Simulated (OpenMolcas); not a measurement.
# C6H6O2 (resorcinol): a chain of runs, part 2 of 2

OpenMolcas 26.06.

## (4) The triplet: the energy at CASPT2(4,4)/ANO-XS-VDZ (DKH2, RICD fitting, ipea shift 0.25 Eh, pt2 variant SS) (run 4)

File step4.input:

```
>>> EXPORT MOLCAS_PRINT=2
&GATEWAY
Coord
14
angstrom
O        0.736730      -1.759560       1.896020
C        0.462940      -0.867120       0.908280
C        1.512690      -0.426940       0.106250
C        1.262250       0.479200      -0.903940
C       -0.017770       0.955110      -1.130630
C       -1.064680       0.516050      -0.330550
O       -2.343120       0.948970      -0.505770
C       -0.822710      -0.395930       0.689420
H       -0.074390      -1.978740       2.370060
H        2.504430      -0.805230       0.291340
H        2.074750       0.821190      -1.526690
H       -0.205880       1.664890      -1.924500
H       -2.375020       1.573750      -1.240020
H       -1.650210      -0.725650       1.300730
Basis=ANO-XS-VDZ
Group=NoSym
RICD
&SEWARD
Relativistic=R02E00
&RASSCF
FileOrb=$CurrDir/step2.RasOrb
Spin=3
Nactel=4 0 0
Inactive=27
Ras2=4
OrbListing=Nothing
OrbAppear=Compact
&CASPT2
Imaginary=0.2
&RASSI
NrOfJobIphs=1 all
IphNames
JOBMIX
EJob
```

Started as:

```bash
$ export MOLCAS_MEM=1860
$ pymolcas step4.input > step4.log
```

What it wrote, shortened:

```text
--- Start Module: gateway ---
[...]
--- Stop Module: gateway /rc=_RC_ALL_IS_WELL_ ---
[...]
      Basis functions           84
[...]
      Number of active orbitals                  4
[...]
      Spin quantum number                      1.0
[...]
      Active orbitals                            4
[...]
      Number of CSFs                            15
[...]
      Number of root(s) required                 1
[...]
      Convergence after 19 iterations
[...]
      printout of CI-coefficients larger than  0.05 for root  1
      energy=    -380.332350
      conf/sym  1111     Coeff  Weight
             2  2u0u  -0.95048 0.90341
             3  u2u0   0.22634 0.05123
             7  02uu  -0.08698 0.00756
             8  uu20   0.07841 0.00615
            13  u0u2   0.07665 0.00588
            14  0u2u  -0.15295 0.02339
      Natural orbitals and occupation numbers for root  1
      sym 1:   1.873333   1.052011   0.125173   0.949483
      ************************************************************************************************************************
      *                                                    Final results                                                     *
[...]
::    RASSCF root number  1 Total energy:   -380.33235002
[...]
      Total electronic charge=   58.000000
      Total            charge=   -0.000000
[...]
      Dipole Moment (debye):
      Origin of the operator (angstrom)=   -0.0857   -0.0844    0.1233
                   X= -5.5735E-01               Y=  1.2529E+00               Z= -1.3470E+00           Total=  1.9222E+00
      Quadrupole Moment (debye*angstrom):
[...]
--- Start Module: caspt2 ---
[...]
      E2 (Variational):          -0.6804854812
      Total energy:            -381.0128354988
[...]
      Reference weight:           0.79852
[...]
::    CASPT2 Root  1     Total energy:   -381.01283550
[...]
--- Stop Module: caspt2 /rc=_RC_ALL_IS_WELL_ ---
[...]
--- Start Module: rassi ---
[...]
::    RASSI State    1     Total energy:    -381.01283549880992
[...]
  SPIN-FREE ENERGIES:
  (Shifted by EMIN (a.u.) =       -381.0128354988)
 SF State       Relative EMIN(au)   Rel lowest level(eV)    D:o, cm**(-1)
     1             0.0000000000        0.0000000000              0.0000
[...]
--- Stop Module: rassi /rc=_RC_ALL_IS_WELL_ ---
[...]
```

Wall time 5.7 s (1 thread of Arm Neoverse V2, shared host); peak memory 0.083 GiB.

## (5) Overview of the runs

| run | level | integral approximation | task | partner | energy (Eh) | dipole moment (D) of the reference | wall time |
| --- | --- | --- | --- | --- | --- | --- | --- |
| 1 | HF/ANO-XS-MB (DKH2) | none | energy | base | -379.779302 | 1.84 | 2.2 s |
| 2 | CASSCF(4,4)/ANO-XS-VDZ (DKH2, RICD fitting, 3 states averaged) | RICD | excited | base | -380.490290 | 1.75 | 8.7 s |
| 3 | CASPT2(4,4)/ANO-XS-VDZ (DKH2, RICD fitting, ipea shift 0.25 Eh, pt2 variant MS, 3 states averaged) | RICD | excited | base | -381.187936 | 1.75 | 6.6 s |
| 4 | CASPT2(4,4)/ANO-XS-VDZ (DKH2, RICD fitting, ipea shift 0.25 Eh, pt2 variant SS) | RICD | energy | triplet | – | – | 5.7 s |

## (6) Outcome

This closing draws on all 2 parts.

```
                                                                        quantity          value
                  run 3, CASPT2(4,4)/ANO-XS-VDZ: energy of the lowest of 3 roots  -381.18794 Eh
                   run 3, CASPT2(4,4)/ANO-XS-VDZ: dipole moment (CASSCF density)         1.75 D
run 3, CASPT2(4,4)/ANO-XS-VDZ: lowest excitation energy within this active space        5.69 eV
```

In words: In run 1 the basis is minimal, so the values are rough. All runs together took 23 s, the longest 8.7 s. 1 of the 4 runs ended normally but are set aside, since settings or state are in doubt.
